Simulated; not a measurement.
# TiAl2: the cost of one run

Computed with an electronic-structure code (DFT PBE, scalar-relativistic, plane waves, PAW, unless a step's input says otherwise).

1 further run of the same task is left out (set aside as unsound or not needed).

## 1. The system as given

It takes space group I4_1/amd (No. 141, tetragonal). Conventional cell: a = 3.969 Å, b = 3.969 Å, c = 24.308 Å, α = 90.00°, β = 90.00°, γ = 90.00°. Ti (site symmetry 2mm) has 10 Al at 2.74 to 2.88 Å and 2 Ti at 3.03 Å as nearest neighbours. Al (site symmetry 2mm) has 6 Al at 2.73 to 2.89 Å and 6 Ti at 2.81 to 2.88 Å as nearest neighbours. Around Al (site symmetry 2mm) lie 4 Ti at 2.74 Å and 8 Al at 2.81 to 2.89 Å.

As a file:

```
Ti Al
1.0
    -1.98432    1.98432   12.15418
     1.98432   -1.98432   12.15418
     1.98432    1.98432  -12.15418
Ti Al
4 8
Direct
  0.67212 0.17212 0.50000
  0.92212 0.92212 0.00000
  0.82788 0.32788 0.50000
  0.07788 0.07788 0.00000
  0.41351 0.41351 0.00000
  0.25012 0.25012 0.00000
  0.74988 0.74988 0.00000
  0.33649 0.83649 0.50000
  0.16351 0.66351 0.50000
  0.49988 0.99988 0.50000
  0.00012 0.50012 0.50000
  0.58649 0.58649 0.00000
```

It goes back to an entry of the Materials Project, which need not be the stable form.

This cell was relaxed beforehand with the same method: volume 15.95 Å³/atom, gap on the mesh none (metal).

Its energy, with the smearing taken to zero, is -14303.8615 eV for the 12-atom cell on a 12×12×12 mesh; differences below count from it.

## 2. Cell: atoms packed at random at 1.25 times the crystal's volume

3 Ti, 6 Al were thrown into a skewed cell at random, at 1.25 times a reference volume of the solid, and pushed apart as soft spheres.

The cell holds 3 Ti, 6 Al: a = 5.805 Å, b = 5.476 Å, c = 5.719 Å, α = 98.93°, β = 87.82°, γ = 89.78°.

## 3. Relaxing on a coarse mesh

Cell and atoms move without symmetry, on a coarse mesh with loose thresholds.

input.yaml reads:

```yaml
crystal:
  lattice:
    - [5.804381, 0.015152, 0.110172]
    - [0.015152, 5.458665, -0.43582]
    - [0.110172, -0.43582, 5.701192]
  atoms:
    - { symbol: Ti, position: [0.1420907306, 0.3365170818, 0.683657185] }
    - { symbol: Ti, position: [0.9047060548, 0.7317269497, 0.3312946308] }
    - { symbol: Ti, position: [0.4259289527, 0.857942084, 0.1144419092] }
    - { symbol: Al, position: [0.5428173021, 0.3536364925, 0.0653505542] }
    - { symbol: Al, position: [0.7807152621, 0.0306741824, 0.818456841] }
    - { symbol: Al, position: [0.6349117707, 0.5801343665, 0.7057227562] }
    - { symbol: Al, position: [0.0587940528, 0.2291654891, 0.1816980976] }
    - { symbol: Al, position: [0.2761879859, 0.8215527055, 0.6352584812] }
    - { symbol: Al, position: [0.6844923811, 0.2008690754, 0.4178049448] }
  symmetry: { detect: false }
basis:
  ecutwfc: 420
kpoints:
  mp_grid: { grid: [2, 3, 2], shift: [0.5, 0.0, 0.5] }
hamiltonian:
  xc: pbe
scf:
  occupations: { method: gaussian, width: 0.1 }
  lower_state_search: "off"
output:
  forces: true
  stress: true
  eigenvalues: true
relax:
  adjacent_minimum: "off"
  f_tol: 0.04
  max_steps: 70
  cell: { stress_tol: 0.3 }
```

Launch:

```bash
$ dft run input.yaml --threads 2 --pin off --max-ram 5120MiB --backend cpu --events-out ev --progress --plain --runs-dir out
```

What time and memory should one allow on 2 threads of Intel Xeon Platinum 8375C at 2.90GHz (Ice Lake), shared host?

About 37 s, with a peak of 0.47 GiB.
